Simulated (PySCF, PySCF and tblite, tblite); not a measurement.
# C7H10O: a path driven as ring inversion, and NMR exchange, part 3 of 3

PySCF and tblite. Atoms count from 0. Earlier steps stand in the parts before.

## (17) Shieldings, start: B3LYP/pcSseg-1

The job: settings as JSON, then the geometry in Å.

```
{"job": {"kind": "nmr", "xc": "B3LYP", "basis": "pcSseg-1", "grid": 3, "pop": false}, "charge": 0, "multiplicity": 1}
C      0.976689    -1.410351     0.251742
C     -0.285431    -1.613871     0.591226
C     -1.510388    -0.927615     0.051292
O     -1.325496     0.162970    -0.817545
C     -1.065719     1.402744    -0.206020
C      0.346072     1.693726     0.224256
C      1.432573     0.977706    -0.013359
C      1.449498    -0.355105    -0.709846
H      1.748943    -1.997264     0.730786
H     -0.529575    -2.382970     1.312925
H     -2.077655    -1.661623    -0.537118
H     -2.144745    -0.626338     0.903036
H     -1.351582     2.151224    -0.957632
H     -1.730189     1.538892     0.664994
H      0.428282     2.633155     0.755907
H      2.384309     1.330325     0.360999
H      0.784469    -0.323829    -1.572662
H      2.461185    -0.585456    -1.044637
```

The log of the run:

```text
coarse grid: 14888 points
cycle   1  E = -347.7190324430  dE =  1.125e+00  |g| = 6.674e-01  |ddm| = 3.874e+00
cycle   2  E = -347.6187567779  dE =  1.003e-01  |g| = 9.898e-01  |ddm| = 1.725e+00
cycle   3  E = -347.8093204965  dE = -1.906e-01  |g| = 1.382e-01  |ddm| = 1.224e+00
cycle   4  E = -347.8126284728  dE = -3.308e-03  |g| = 5.493e-02  |ddm| = 1.454e-01
cycle   5  E = -347.8132672713  dE = -6.388e-04  |g| = 2.010e-02  |ddm| = 5.817e-02
cycle   6  E = -347.8133567151  dE = -8.944e-05  |g| = 7.637e-03  |ddm| = 2.315e-02
cycle   7  E = -347.8133710963  dE = -1.438e-05  |g| = 4.991e-04  |ddm| = 7.490e-03
cycle   8  E = -347.8133711475  dE = -5.123e-08  |g| = 1.407e-04  |ddm| = 6.983e-04
final grid: 210992 points
cycle   9  E = -347.8908050241  dE = -4.975e-05  |g| = 6.917e-03  |ddm| = 3.930e-02
cycle  10  E = -347.8907982637  dE =  6.760e-06  |g| = 8.984e-03  |ddm| = 1.279e-02
cycle  11  E = -347.8908165121  dE = -1.825e-05  |g| = 9.617e-04  |ddm| = 7.395e-03
cycle  12  E = -347.8908166730  dE = -1.609e-07  |g| = 2.622e-04  |ddm| = 1.147e-03
cycle  13  E = -347.8908166858  dE = -1.285e-08  |g| = 4.580e-05  |ddm| = 3.306e-04
cycle  14  E = -347.8908166863  dE = -4.200e-10  |g| = 1.029e-05  |ddm| = 6.329e-05
converged SCF energy = -347.8908166863

GIAO shielding tensors (ppm)
atom      isotropic    diamagn.    paramagn.     s11        s22        s33       span
  0 C       41.586     254.401    -212.815    -80.641     52.871    152.528    233.170
  1 C       43.215     257.550    -214.335    -72.142     61.198    140.588    212.730
  2 C       98.992     242.303    -143.312     68.748     82.480    145.747     76.999
  3 O      283.775     399.900    -116.125    266.972    282.309    302.042     35.070
  4 C       98.972     242.319    -143.347     68.698     82.477    145.739     77.041
  5 C       43.223     257.540    -214.317    -72.113     61.178    140.604    212.716
  6 C       41.609     254.402    -212.792    -80.559     52.878    152.508    233.066
  7 C      151.064     248.622     -97.557    130.793    160.700    161.700     30.907
  8 H       25.598      31.097      -5.499     23.104     25.563     28.128      5.024
  9 H       26.363      30.926      -4.562     24.688     26.101     28.300      3.613
 10 H       26.673      27.946      -1.274     22.315     26.176     31.527      9.211
 11 H       27.680      29.446      -1.766     22.943     27.820     32.277      9.334
 12 H       26.671      27.945      -1.274     22.310     26.175     31.528      9.217
 13 H       27.678      29.449      -1.771     22.946     27.817     32.272      9.326
 14 H       26.364      30.920      -4.556     24.689     26.104     28.300      3.611
 15 H       25.600      31.094      -5.494     23.105     25.566     28.128      5.023
 16 H       26.966      31.541      -4.575     23.306     28.204     29.388      6.082
 17 H       29.666      30.014      -0.348     26.162     28.105     34.730      8.568
```

Wall time 24 s (1 thread of Intel Xeon 6975P-C, shared host); peak memory 0.87 GiB.

This run: HOMO -6.50 eV, LUMO -0.14 eV; dipole 1.04 D.

## (18) Single-point energy, saddle of leg 1: B3LYP/pcSseg-1

The job: settings as JSON, then the geometry in Å.

```
{"job": {"kind": "sp", "xc": "B3LYP", "basis": "pcSseg-1", "grid": 3, "pop": false}, "charge": 0, "multiplicity": 1}
C      0.752712    -1.404637     0.244506
C     -0.556237    -1.613592     0.228247
C     -1.775896    -0.803226    -0.108383
O     -1.637813     0.527429    -0.509654
C     -0.904563     1.352858     0.385549
C      0.324475     1.824184    -0.331568
C      1.369257     1.062098    -0.607393
C      1.720372    -0.316093    -0.131627
H      1.331371    -2.261035     0.584640
H     -0.876453    -2.597597     0.558371
H     -2.297500    -1.294901    -0.938712
H     -2.441051    -0.858236     0.775700
H     -1.542460     2.202568     0.655934
H     -0.646341     0.801976     1.295965
H      0.277498     2.821337    -0.744645
H      2.166116     1.498425    -1.199034
H      2.362554    -0.763209    -0.901119
H      2.373959    -0.178350     0.743223
```

The log of the run:

```text
coarse grid: 14888 points
cycle   1  E = -347.7071141179  dE =  1.120e+00  |g| = 6.699e-01  |ddm| = 3.941e+00
cycle   2  E = -347.6095192546  dE =  9.759e-02  |g| = 9.912e-01  |ddm| = 1.846e+00
cycle   3  E = -347.7981879478  dE = -1.887e-01  |g| = 1.250e-01  |ddm| = 1.301e+00
cycle   4  E = -347.8009182859  dE = -2.730e-03  |g| = 4.546e-02  |ddm| = 1.388e-01
cycle   5  E = -347.8013883615  dE = -4.701e-04  |g| = 1.248e-02  |ddm| = 5.174e-02
cycle   6  E = -347.8014147211  dE = -2.636e-05  |g| = 6.540e-03  |ddm| = 1.460e-02
cycle   7  E = -347.8014250355  dE = -1.031e-05  |g| = 4.903e-04  |ddm| = 5.456e-03
cycle   8  E = -347.8014250796  dE = -4.409e-08  |g| = 2.160e-04  |ddm| = 6.534e-04
final grid: 210992 points
cycle   9  E = -347.8788582978  dE = -4.594e-05  |g| = 7.034e-03  |ddm| = 3.301e-02
cycle  10  E = -347.8788510862  dE =  7.212e-06  |g| = 9.276e-03  |ddm| = 1.311e-02
cycle  11  E = -347.8788698523  dE = -1.877e-05  |g| = 1.127e-03  |ddm| = 7.742e-03
cycle  12  E = -347.8788700795  dE = -2.272e-07  |g| = 2.627e-04  |ddm| = 1.325e-03
cycle  13  E = -347.8788700927  dE = -1.318e-08  |g| = 5.620e-05  |ddm| = 3.579e-04
cycle  14  E = -347.8788700931  dE = -3.773e-10  |g| = 3.723e-05  |ddm| = 7.766e-05
cycle  15  E = -347.8788700934  dE = -3.392e-10  |g| = 4.113e-06  |ddm| = 3.109e-05
converged SCF energy = -347.8788700934
```

Run time: 14 s. Hardware: 1 thread of Intel Xeon 6975P-C, shared host; peak memory 0.64 GiB.

In short: HOMO -6.60 eV, LUMO -0.07 eV; dipole 1.52 D.

**Single-point energy, minimum 1: B3LYP/pcSseg-1**

The job: settings as JSON, then the geometry in Å.

```
{"job": {"kind": "sp", "xc": "B3LYP", "basis": "pcSseg-1", "grid": 3, "pop": false}, "charge": 0, "multiplicity": 1}
C      0.791076    -1.484125    -0.324761
C     -0.519695    -1.675762    -0.327743
C     -1.520189    -0.828428     0.415657
O     -1.771999     0.441895    -0.155058
C     -0.922800     1.507545     0.227050
C      0.332352     1.651797    -0.595048
C      1.391288     0.860067    -0.512923
C      1.479003    -0.347545     0.376307
H      1.427664    -2.136422    -0.907184
H     -0.935172    -2.487007    -0.908360
H     -2.492885    -1.329281     0.406082
H     -1.204769    -0.709607     1.464326
H     -1.537903     2.403966     0.103848
H     -0.663179     1.412963     1.293360
H      0.333983     2.466525    -1.305144
H      2.239557     1.033737    -1.161261
H      2.522270    -0.599064     0.568846
H      0.982093    -0.143839     1.327962
```

The log of the run:

```text
coarse grid: 14888 points
cycle   1  E = -347.7125994281  dE =  1.104e+00  |g| = 6.667e-01  |ddm| = 3.873e+00
cycle   2  E = -347.6105490589  dE =  1.021e-01  |g| = 9.996e-01  |ddm| = 1.634e+00
cycle   3  E = -347.8014940881  dE = -1.909e-01  |g| = 1.456e-01  |ddm| = 1.152e+00
cycle   4  E = -347.8054154484  dE = -3.921e-03  |g| = 4.928e-02  |ddm| = 1.572e-01
cycle   5  E = -347.8059279835  dE = -5.125e-04  |g| = 2.080e-02  |ddm| = 5.882e-02
cycle   6  E = -347.8060197277  dE = -9.174e-05  |g| = 8.903e-03  |ddm| = 2.250e-02
cycle   7  E = -347.8060391303  dE = -1.940e-05  |g| = 5.669e-04  |ddm| = 7.677e-03
cycle   8  E = -347.8060391980  dE = -6.776e-08  |g| = 1.694e-04  |ddm| = 8.127e-04
final grid: 210992 points
cycle   9  E = -347.8852619847  dE = -7.224e-05  |g| = 7.946e-03  |ddm| = 4.094e-02
cycle  10  E = -347.8852515387  dE =  1.045e-05  |g| = 1.088e-02  |ddm| = 1.402e-02
cycle  11  E = -347.8852760759  dE = -2.454e-05  |g| = 1.603e-03  |ddm| = 8.521e-03
cycle  12  E = -347.8852765587  dE = -4.828e-07  |g| = 3.973e-04  |ddm| = 1.786e-03
cycle  13  E = -347.8852765900  dE = -3.126e-08  |g| = 1.492e-04  |ddm| = 4.950e-04
cycle  14  E = -347.8852765945  dE = -4.529e-09  |g| = 7.246e-05  |ddm| = 1.693e-04
cycle  15  E = -347.8852765958  dE = -1.279e-09  |g| = 4.925e-06  |ddm| = 6.534e-05
cycle  16  E = -347.8852765958  dE = -3.865e-12  |g| = 1.808e-06  |ddm| = 8.252e-06
converged SCF energy = -347.8852765958
```

Wall time 16 s (1 thread of Intel Xeon 6975P-C, shared host); peak memory 0.64 GiB.

Key values: HOMO -6.77 eV, LUMO -0.67 eV; dipole 1.43 D.

## (19) Single-point energy, saddle of leg 2: B3LYP/pcSseg-1

The job: settings as JSON, then the geometry in Å.

```
{"job": {"kind": "sp", "xc": "B3LYP", "basis": "pcSseg-1", "grid": 3, "pop": false}, "charge": 0, "multiplicity": 1}
C      0.663680    -1.513126    -0.580109
C     -0.621810    -1.620257    -0.293433
C     -1.298334    -0.771165     0.742349
O     -1.937770     0.329327     0.131128
C     -1.185449     1.469741    -0.234119
C      0.310919     1.610199    -0.183080
C      1.394385     0.854060    -0.052439
C      1.604776    -0.619493     0.171101
H      1.093431    -2.090818    -1.386339
H     -1.270282    -2.262185    -0.871062
H     -2.111007    -1.327192     1.220275
H     -0.596639    -0.433098     1.513553
H     -1.475923     1.695839    -1.272931
H     -1.575159     2.294545     0.386850
H      0.521476     2.666379    -0.333676
H      2.333474     1.395894    -0.086929
H      2.630384    -0.856442    -0.116840
H      1.519849    -0.822208     1.245704
```

The log of the run:

```text
coarse grid: 14888 points
cycle   1  E = -347.7065548348  dE =  1.113e+00  |g| = 6.647e-01  |ddm| = 3.905e+00
cycle   2  E = -347.6188724469  dE =  8.768e-02  |g| = 9.661e-01  |ddm| = 1.608e+00
cycle   3  E = -347.7949678969  dE = -1.761e-01  |g| = 1.327e-01  |ddm| = 1.097e+00
cycle   4  E = -347.7981599478  dE = -3.192e-03  |g| = 4.426e-02  |ddm| = 1.402e-01
cycle   5  E = -347.7986097412  dE = -4.498e-04  |g| = 1.214e-02  |ddm| = 5.235e-02
cycle   6  E = -347.7986344332  dE = -2.469e-05  |g| = 6.514e-03  |ddm| = 1.463e-02
cycle   7  E = -347.7986448057  dE = -1.037e-05  |g| = 6.728e-04  |ddm| = 5.274e-03
cycle   8  E = -347.7986448736  dE = -6.795e-08  |g| = 4.210e-04  |ddm| = 9.251e-04
final grid: 210992 points
cycle   9  E = -347.8770883611  dE = -4.935e-05  |g| = 7.532e-03  |ddm| = 3.335e-02
cycle  10  E = -347.8770773318  dE =  1.103e-05  |g| = 1.057e-02  |ddm| = 1.408e-02
cycle  11  E = -347.8771011284  dE = -2.380e-05  |g| = 1.463e-03  |ddm| = 8.960e-03
cycle  12  E = -347.8771015607  dE = -4.323e-07  |g| = 3.350e-04  |ddm| = 1.635e-03
cycle  13  E = -347.8771015829  dE = -2.223e-08  |g| = 1.410e-04  |ddm| = 4.319e-04
cycle  14  E = -347.8771015873  dE = -4.391e-09  |g| = 5.208e-05  |ddm| = 1.467e-04
cycle  15  E = -347.8771015880  dE = -6.212e-10  |g| = 6.022e-06  |ddm| = 5.054e-05
converged SCF energy = -347.8771015880
```

Run time: 14 s. Hardware: 1 thread of Intel Xeon 6975P-C, shared host; peak memory 0.64 GiB.

In short: HOMO -6.54 eV, LUMO -0.14 eV; dipole 1.40 D.

Single-point energy, minimum 2: B3LYP/pcSseg-1:

The job: settings as JSON, then the geometry in Å.

```
{"job": {"kind": "sp", "xc": "B3LYP", "basis": "pcSseg-1", "grid": 3, "pop": false}, "charge": 0, "multiplicity": 1}
C      0.471718    -1.411167    -0.628482
C     -0.752582    -1.508157    -0.130629
C     -1.354113    -0.568932     0.873789
O     -1.888935     0.593618     0.259644
C     -0.966690     1.299752    -0.556197
C      0.284512     1.658114     0.191422
C      1.320416     0.852473     0.375843
C      1.595355    -0.498784    -0.222678
H      0.768070    -2.126943    -1.387260
H     -1.425385    -2.250334    -0.537725
H     -2.207864    -1.030302     1.374255
H     -0.606923    -0.289107     1.630299
H     -0.720983     0.709175    -1.450554
H     -1.506376     2.197912    -0.863206
H      0.271020     2.615485     0.693955
H      2.144447     1.216964     0.979106
H      2.226471    -0.332838    -1.104987
H      2.217990    -1.058415     0.486969
```

The log of the run:

```text
coarse grid: 14888 points
cycle   1  E = -347.7173692783  dE =  1.104e+00  |g| = 6.537e-01  |ddm| = 3.887e+00
cycle   2  E = -347.6092788531  dE =  1.081e-01  |g| = 1.002e+00  |ddm| = 1.616e+00
cycle   3  E = -347.8020480384  dE = -1.928e-01  |g| = 1.619e-01  |ddm| = 1.156e+00
cycle   4  E = -347.8071802423  dE = -5.132e-03  |g| = 5.198e-02  |ddm| = 1.812e-01
cycle   5  E = -347.8077812225  dE = -6.010e-04  |g| = 1.940e-02  |ddm| = 6.285e-02
cycle   6  E = -347.8078585566  dE = -7.733e-05  |g| = 8.907e-03  |ddm| = 2.201e-02
cycle   7  E = -347.8078779167  dE = -1.936e-05  |g| = 5.995e-04  |ddm| = 7.929e-03
cycle   8  E = -347.8078779940  dE = -7.724e-08  |g| = 2.034e-04  |ddm| = 8.897e-04
final grid: 210992 points
cycle   9  E = -347.8865805211  dE = -6.580e-05  |g| = 7.938e-03  |ddm| = 4.815e-02
cycle  10  E = -347.8865681187  dE =  1.240e-05  |g| = 1.122e-02  |ddm| = 1.577e-02
cycle  11  E = -347.8865949472  dE = -2.683e-05  |g| = 1.703e-03  |ddm| = 9.862e-03
cycle  12  E = -347.8865954878  dE = -5.407e-07  |g| = 3.630e-04  |ddm| = 1.782e-03
cycle  13  E = -347.8865955138  dE = -2.591e-08  |g| = 1.159e-04  |ddm| = 4.784e-04
cycle  14  E = -347.8865955160  dE = -2.228e-09  |g| = 7.197e-05  |ddm| = 1.467e-04
cycle  15  E = -347.8865955173  dE = -1.322e-09  |g| = 4.452e-06  |ddm| = 6.506e-05
cycle  16  E = -347.8865955173  dE = -6.366e-12  |g| = 1.774e-06  |ddm| = 6.893e-06
converged SCF energy = -347.8865955173
```

Run time: 16 s. Hardware: 1 thread of Intel Xeon 6975P-C, shared host; peak memory 0.64 GiB.

In short: HOMO -6.79 eV, LUMO -0.38 eV; dipole 1.82 D.

## (20) Single-point energy, saddle of leg 3: B3LYP/pcSseg-1

The job: settings as JSON, then the geometry in Å.

```
{"job": {"kind": "sp", "xc": "B3LYP", "basis": "pcSseg-1", "grid": 3, "pop": false}, "charge": 0, "multiplicity": 1}
C      0.558335    -1.284141    -0.683457
C     -0.717827    -1.434683    -0.359932
C     -1.318211    -0.843626     0.879038
O     -1.561688     0.561177     0.829562
C     -1.050100     1.305754    -0.255065
C      0.401159     1.712166    -0.169609
C      1.476392     0.953328    -0.011765
C      1.554081    -0.540740     0.153190
H      0.931328    -1.699040    -1.609662
H     -1.388807    -1.970328    -1.016673
H     -2.289087    -1.307832     1.087999
H     -0.657577    -1.033645     1.738821
H     -1.228264     0.780598    -1.205511
H     -1.661578     2.212970    -0.250012
H      0.556563     2.779594    -0.258683
H      2.438737     1.449209     0.027689
H      2.562594    -0.866525    -0.107714
H      1.393949    -0.774237     1.211784
```

The log of the run:

```text
coarse grid: 14888 points
cycle   1  E = -347.7124203238  dE =  1.102e+00  |g| = 6.643e-01  |ddm| = 3.886e+00
cycle   2  E = -347.6213439239  dE =  9.108e-02  |g| = 9.745e-01  |ddm| = 1.606e+00
cycle   3  E = -347.8008245731  dE = -1.795e-01  |g| = 1.296e-01  |ddm| = 1.112e+00
cycle   4  E = -347.8038411253  dE = -3.017e-03  |g| = 4.324e-02  |ddm| = 1.383e-01
cycle   5  E = -347.8042736400  dE = -4.325e-04  |g| = 1.129e-02  |ddm| = 5.237e-02
cycle   6  E = -347.8042920605  dE = -1.842e-05  |g| = 6.936e-03  |ddm| = 1.515e-02
cycle   7  E = -347.8043043092  dE = -1.225e-05  |g| = 5.958e-04  |ddm| = 5.764e-03
cycle   8  E = -347.8043043864  dE = -7.728e-08  |g| = 2.251e-04  |ddm| = 8.376e-04
final grid: 210992 points
cycle   9  E = -347.8820930045  dE = -5.261e-05  |g| = 8.070e-03  |ddm| = 3.744e-02
cycle  10  E = -347.8820801001  dE =  1.290e-05  |g| = 1.148e-02  |ddm| = 1.488e-02
cycle  11  E = -347.8821074296  dE = -2.733e-05  |g| = 1.447e-03  |ddm| = 9.320e-03
cycle  12  E = -347.8821078345  dE = -4.048e-07  |g| = 3.281e-04  |ddm| = 1.579e-03
cycle  13  E = -347.8821078554  dE = -2.098e-08  |g| = 1.201e-04  |ddm| = 4.285e-04
cycle  14  E = -347.8821078582  dE = -2.743e-09  |g| = 6.403e-05  |ddm| = 1.448e-04
cycle  15  E = -347.8821078592  dE = -1.018e-09  |g| = 4.675e-06  |ddm| = 5.700e-05
cycle  16  E = -347.8821078592  dE = -5.230e-12  |g| = 1.820e-06  |ddm| = 7.415e-06
converged SCF energy = -347.8821078592
```

Wall time 17 s (1 thread of Intel Xeon 6975P-C, shared host); peak memory 0.64 GiB.

In short: HOMO -6.64 eV, LUMO -0.29 eV; dipole 1.65 D.

## (21) Second level: B3LYP/pcSseg-1 + D3(BJ)

The job: settings as JSON, then the geometry in Å.

```
{"job": {"smiles": "C1=C\\COC/C=C\\C/1", "charge": 0, "mult": 1, "motion": "ring", "what": "8-membered ring", "atoms": [0, 1, 2, 3, 4, 5, 6, 7], "ring": [0, 1, 2, 3, 4, 5, 6, 7], "study": "path", "level": {"kind": "nmr", "xc": "B3LYP", "basis": "pcSseg-1", "wide": true, "grid": 3}, "fields": [90, 270, 600], "first": 2, "seed": 559, "kind": "pathvar"}, "charge": 0, "multiplicity": 1}
C      0.976689    -1.410351     0.251742
C     -0.285431    -1.613871     0.591226
C     -1.510388    -0.927615     0.051292
O     -1.325496     0.162970    -0.817545
C     -1.065719     1.402744    -0.206020
C      0.346072     1.693726     0.224256
C      1.432573     0.977706    -0.013359
C      1.449498    -0.355105    -0.709846
H      1.748943    -1.997264     0.730786
H     -0.529575    -2.382970     1.312925
H     -2.077655    -1.661623    -0.537118
H     -2.144745    -0.626338     0.903036
H     -1.351582     2.151224    -0.957632
H     -1.730189     1.538892     0.664994
H      0.428282     2.633155     0.755907
H      2.384309     1.330325     0.360999
H      0.784469    -0.323829    -1.572662
H      2.461185    -0.585456    -1.044637
```

The log of the run:

```text
stationary points (kcal/mol above the start)
  n  kind          group   xTB      DFT    lowest mode
  0  minimum      Cs       0.00     0.00      46.9
  1  saddle       C1       9.53     8.12     -79.8
  2  intermediate Cs       1.52     3.30     163.1
  3  saddle       C1       9.31     8.80    -167.4
  4  intermediate C2       2.31     2.08      41.2
  5  saddle       C1       4.62     5.08    -108.0
  6  minimum      Cs       0.00     0.00      47.4

GFN2-xTB energies: T/K, barrier G, reaction G (kcal/mol), k forward, k back (1/s)
 150.00     9.40    -0.00      0.168      0.167
 200.00     9.44    -0.00        507        506
 250.00     9.49    -0.00   6.37e+04   6.36e+04
 298.15     9.55    -0.00   1.47e+06   1.46e+06
 350.00     9.62    -0.00   1.65e+07   1.64e+07
 400.00     9.69    -0.00   9.41e+07   9.39e+07
 500.00     9.87    -0.00   1.08e+09   1.08e+09

B3LYP/pcSseg-1 + D3(BJ) energies: T/K, barrier G, reaction G (kcal/mol), k forward, k back (1/s)
 150.00     8.68    -0.00       2.56       2.55
 200.00     8.72    -0.00    4.2e+03   4.18e+03
 250.00     8.77    -0.00   3.58e+05   3.57e+05
 298.15     8.83    -0.00   6.35e+06   6.34e+06
 350.00     8.91    -0.00    5.8e+07   5.79e+07
 400.00     9.00    -0.00   2.84e+08   2.84e+08
 500.00     9.20    -0.00   2.62e+09   2.61e+09
```

Barriers by level (kcal/mol; entropies in cal/(mol K)). Zero-point and thermal terms come from xTB in every row. ΔG‡ leaves symmetry out; the rate counts equivalent paths (a factor of 4) and all 3 saddles; effective ΔG‡, where given, is the barrier that would give that rate by Eyring's equation alone:

```
                  level   ΔE‡  with zero-point   ΔH‡   ΔS‡  ΔG‡ (298 K)  ΔE of reaction  k at 298 K (1/s)  effective ΔG‡
               GFN2-xTB  9.53             9.33  8.99  -1.9         9.55            0.00           1.5e+06           9.04
B3LYP/pcSseg-1 + D3(BJ)  8.80             8.63  8.32  -1.7         8.83            0.00           6.4e+06           8.17
```

## (22) Summary of results

This closing draws on all 3 parts.

```
                         quantity                              value
barrier (B3LYP/pcSseg-1 + D3(BJ))   ΔE‡ 8.8, ΔG‡(298 K) 8.8 kcal/mol
               barrier (GFN2-xTB)                   ΔE‡ 9.5 kcal/mol
                    rate at 298 K                        6.4e+06 s⁻¹
                  end of the path  the start, renumbered or mirrored
            coalescence of 1H H16                   199 K at 600 MHz
```

In words: DFT puts the top 8.8 kcal/mol above the start (xTB: 9.5); the rate from the DFT barrier is 6.4e+06 s⁻¹ at 298 K. An error of 1.4 kcal/mol changes that rate tenfold. The 1H lines of H16 and its partners, 1620 Hz apart at 600 MHz, merge at 199 K, so by this path alone the exchange at 298 K is fast for them; other paths were not followed.
